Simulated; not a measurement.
# BaNd3Si: one candidate of a structure search, part 2 of 2

The task: take a trial cell of BaNd3Si to zero force and stress.

DFT PBE, scalar-relativistic, plane waves, PAW; 4f electrons in the core of a trivalent norm-conserving potential. Earlier steps stand in the parts before.

### 4 Relaxation on the finer mesh

The end of the coarse run is made exact in the group found at a tolerance of 0.06 Å and reduced to its primitive cell.

Contents of input.yaml:

```yaml
crystal:
  lattice:
    - [5.6872888109, 0.0, 0.0]
    - [0.0, 5.6872888109, 0.0]
    - [0.0, 0.0, 5.6872888109]
  atoms:
    - { symbol: Ba, position: [0.5, 0.5, 0.5] }
    - { symbol: Nd, position: [0.0, 0.5, 0.5] }
    - { symbol: Nd, position: [0.5, 0.5, 0.0] }
    - { symbol: Nd, position: [0.5, 0.0, 0.5] }
    - { symbol: Si, position: [0.0, 0.0, 0.0] }
basis:
  ecutwfc: 660
kpoints:
  mp_grid: { grid: [8, 8, 8] }
hamiltonian:
  xc: pbe
  pseudopotentials:
    kind: paw
    paw: { Nd: "pseudopotentials/pbe/nc/lanthanide_3plus/Nd.nc.paw" }
scf:
  occupations: { method: gaussian, width: 0.1 }
output:
  forces: true
  stress: true
  eigenvalues: true
relax:
  adjacent_minimum: "off"
  f_tol: 0.01
  max_steps: 80
  cell: { stress_tol: 0.05 }
```

Command:

```sh
$ dft run input.yaml --threads 1 --pin off --max-ram 2560MiB --backend cpu --events-out ev --progress --plain --runs-dir out
```

What it wrote (excerpt; [...] marks lines left out):

```text
Warning: RAYON_NUM_THREADS=1 ignored (pool sized by the plan → 1); use --threads N
Nd: read from a norm-conserving record beside PAW files; such a site has no one-centre terms, and under a hybrid no exact exchange with its core (scaled_semilocal), whatever hamiltonian.pseudopotentials.frozen_core_exchange says
[...]
Pseudopotentials: kind: paw
Pseudopotential: Ba, paw, valence charge 10, recommended cutoff 420 eV (normal), Ba.paw
Pseudopotential: Nd, nc, valence charge 11, recommended cutoff 653.07327 eV (normal), <dir>
Pseudopotential: Si, paw, valence charge 4, recommended cutoff 420 eV (normal), Si.paw
Functional definition: PBE
[...]
Crystal: 5 atoms, lattice volume = 183.957 Å³
Basis set: ecut = 660 eV, 7075 PW (Γ), exchange–correlation on 96×96×96 points (8 copies of the dense FFT grid, shifted against one another)
[...]
       -0.000000       0.000000      -0.028461
  P = ⅓ Tr σ = -0.0285 GPa (-0.285 kbar)
--- Band table (eV; the first three rows and the last of 35) ---
[...]
--- Relaxed structure (2 steps of the walk, 2 accepted, 1 SCFs on fresh bases) ---
  F+E_penalty+E_count = -9699.34654450 eV   max|allowed force component| = 5.370e-29 eV/Å   (the final SCF, on the basis selected at the relaxed cell)
  cell:  # Å, volume = 183.3892 Å³
    - [5.681432870352502, -2.0061770254033706e-36, 0.0]
    - [-1.8055593228630336e-35, 5.681432870352502, 8.024708101613482e-36]
    - [-1.6049416203226965e-35, 8.024708101613482e-36, 5.681432870352502]
  atoms:
    - { symbol: Ba, position: [0.49999999999999994, 0.49999999999999994, 0.49999999999999994] }
    - { symbol: Nd, position: [4.40934400403234e-37, 0.49999999999999994, 0.49999999999999994] }
    - { symbol: Nd, position: [0.49999999999999994, 0.49999999999999994, 1.1023360010080804e-38] }
    - { symbol: Nd, position: [0.49999999999999994, -8.92892160816549e-38, 0.49999999999999994] }
    - { symbol: Si, position: [-3.5274752032258715e-37, 4.177853443820642e-37, 3.307008003024255e-38] }
```

Run time: 58 s. Hardware: 1 thread of Intel Xeon Platinum 8375C at 2.90GHz (Ice Lake), shared host; peak memory 0.69 GiB.

The steps of the relaxation:

| step | energy from step 1 (eV/cell) | largest force component (eV/Å) | pressure (GPa) | volume (Å³) |
| --- | --- | --- | --- | --- |
| 1 | 0.0000 | 0.0000 | -0.12 | 183.96 |
| 2 | -0.0003 | 0.0000 | -0.03 | 183.39 |
| 3 | -0.0003 | 0.0000 | -0.03 | 183.39 |

Step 1 is the start. Step 3 repeats the geometry before it on a plane-wave basis chosen anew for that cell, so its energy need not be comparable with the rows above.

|  | before | after | change |
| --- | --- | --- | --- |
| a (Å) | 5.687 | 5.681 | -0.1 % |
| b (Å) | 5.687 | 5.681 | -0.1 % |
| c (Å) | 5.687 | 5.681 | -0.1 % |
| volume (Å³/atom) | 36.79 | 36.68 | -0.3 % |
| shortest distance (Å) | 2.844 | 2.841 | -0.1 % |
| space group (0.01 Å) | Pm-3m | Pm-3m | same |

The run keeps the 48 symmetry operations of the start, so it could not have lowered the symmetry.

### 5 Outcome

This closing draws on all 2 parts. Changes of volume or cell count from the first structure of part 1.

| quantity | value |
| --- | --- |
| symmetry at the end (tolerance 0.05 Å) | space group Pm-3m (No. 221) |
| conventional cell | a = 5.681 Å, b = 5.681 Å, c = 5.681 Å, α = 90.00°, β = 90.00°, γ = 90.00° |
| volume | 36.68 Å³/atom |
| energy over the elements | +1.20 eV/atom |
| gap on the mesh | none (metal) |

**Reading.** The symmetry goes from space group Pmmm (No. 47) to space group Pm-3m (No. 221), and the volume per atom grows by 48.0 % from the first guess. The formation energy is positive, so the separate elements lie lower. No finished test with a distortion of lower symmetry is shown, so the end may be a saddle point. The runs treat Nd without spin-orbit coupling. The lanthanide's 4f electrons sit in the core of its potential, so it is trivalent by construction and shows no f bands or moments.
